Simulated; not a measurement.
# H2O3 (trioxidane) at CAM-B3LYP/cc-pVTZ

What is the electronic atomisation energy of H2O3 (trioxidane) at CAM-B3LYP/cc-pVTZ? 

The results are computed with an electronic-structure code.

27 further runs of the same task are left out: 27 set aside as unsound or not needed.

**1. The system as given**

H2O3: 5 atoms, total charge 0, spin state singlet. As SMILES, `OOO`. The shape is that of a PBE0-D4/def2-TZVP optimisation. This is a higher conformer, about 11 kJ/mol above the lowest found by a separate search.

Bond lengths: O1–O2 1.403 Å, O2–O3 1.403 Å, O1–H4 0.968 Å, O3–H5 0.968 Å. Angles: O1–O2–O3 108.0°, O2–O1–H4 102.8°, O2–O3–H5 102.8°.

**2. The energy at CAM-B3LYP/cc-pVTZ**

File run.yaml:

```yaml
crystal:
  periodic: [false, false, false]
  atoms:
    - {symbol: O, position_ang: [-0.968320, -0.699970, -0.146130]}
    - {symbol: O, position_ang: [-0.133650, -0.043580, 0.770240]}
    - {symbol: O, position_ang: [1.173090, -0.066850, 0.261080]}
    - {symbol: H, position_ang: [-1.310410, 0.028200, -0.685190]}
    - {symbol: H, position_ang: [1.239280, 0.782200, -0.199990]}
basis:
  gaussian:
    orbitals: cc-pVTZ
hamiltonian:
  xc: {name: CAM-B3LYP}
accuracy: high
output: {orbitals: {seedname: orbitals}}
```

Run with:

```console
$ dft run run.yaml --threads 1 --pin off --max-ram 3480MiB --events-out events.jsonl --progress --plain --runs-dir runs
```

Log:

```text
Warning: RAYON_NUM_THREADS=1 ignored (pool sized by the plan → 1); use --threads N
Functional definition: CAM-B3LYP
  name "CAM-B3LYP"
  parameter alpha = 0.19
  parameter beta = 0.46
  parameter omega = 0.33/bohr
  parameter ac = 0.81
  exchange = (1 - alpha - beta)*b88_x + beta*b88_x_sr(omega) + alpha*exact_x + beta*exact_x_lr(omega)
  correlation = (1 - ac)*vwn5_c + ac*lyp_c
2102 factors; integrals over basis functions are off by at most 3.0e-9 eV
267 factors; integrals over basis functions are off by at most 1.7e-9 eV
mean field evaluation 1: about -6166.2242 eV, gradient 4.4e1 eV
mean field evaluation 2: about -6165.0104 eV, gradient 5.3e1 eV
mean field evaluation 4: about -6169.0427 eV, gradient 2.1e0 eV
mean field evaluation 8: about -6169.0508 eV, gradient 8.0e-2 eV
mean field evaluation 16: about -6169.0509 eV, gradient 3.8e-5 eV
mean field -6169.05085614 eV, -226.7084374304 hartree, gradient 4.6e-8 eV, S^2 0.000000; 0 other end points of the search recorded, 0 dependent functions left out
reference -6169.05087006 eV, -226.7084379419 hartree; 13, 13 occupied and 105, 105 virtual orbitals, 2102 factors
Total energy: -6169.05087006 eV, -226.7084379419 hartree
```

Run time: 6.6 s. Hardware: 1 thread of Arm Neoverse V1, shared host; peak memory 0.35 GiB.

**3. The H atom**

File input.yaml:

```yaml
crystal:
  periodic: [false, false, false]
  atoms:
    - {symbol: H, position_ang: [0.000000, 0.000000, 0.000000]}
basis:
  gaussian:
    orbitals: cc-pVTZ
magnetization:
  spin_polarized: true
  initial_magnetization: 1
hamiltonian:
  xc: {name: CAM-B3LYP}
accuracy: high
```

Run the same way, it converges to -0.49881 Eh (log not shown).

**4. The O atom**

File run.yaml:

```yaml
crystal:
  periodic: [false, false, false]
  atoms:
    - {symbol: O, position_ang: [0.000000, 0.000000, 0.000000]}
basis:
  gaussian: {orbitals: cc-pVTZ}
magnetization: {spin_polarized: true, initial_magnetization: 2}
hamiltonian: {xc: {name: CAM-B3LYP}}
accuracy: high
```

Run the same way, it converges to -75.06873 Eh (log not shown).

**5. Results**

Level: CAM-B3LYP/cc-pVTZ.

```
                     quantity          value
       molecule: total energy  -226.70844 Eh
        molecule: HOMO energy      -10.07 eV
        molecule: LUMO energy        1.30 eV
      molecule: HOMO–LUMO gap       11.37 eV
         H atom: total energy    -0.49881 Eh
                 H atom: ⟨S²⟩          0.750
         O atom: total energy   -75.06873 Eh
                 O atom: ⟨S²⟩          2.003
electronic atomisation energy      13.732 eV
```

What this shows: Taking the molecule apart into free atoms costs 13.73 eV (317 kcal/mol), before zero-point energy and without spin-orbit coupling.
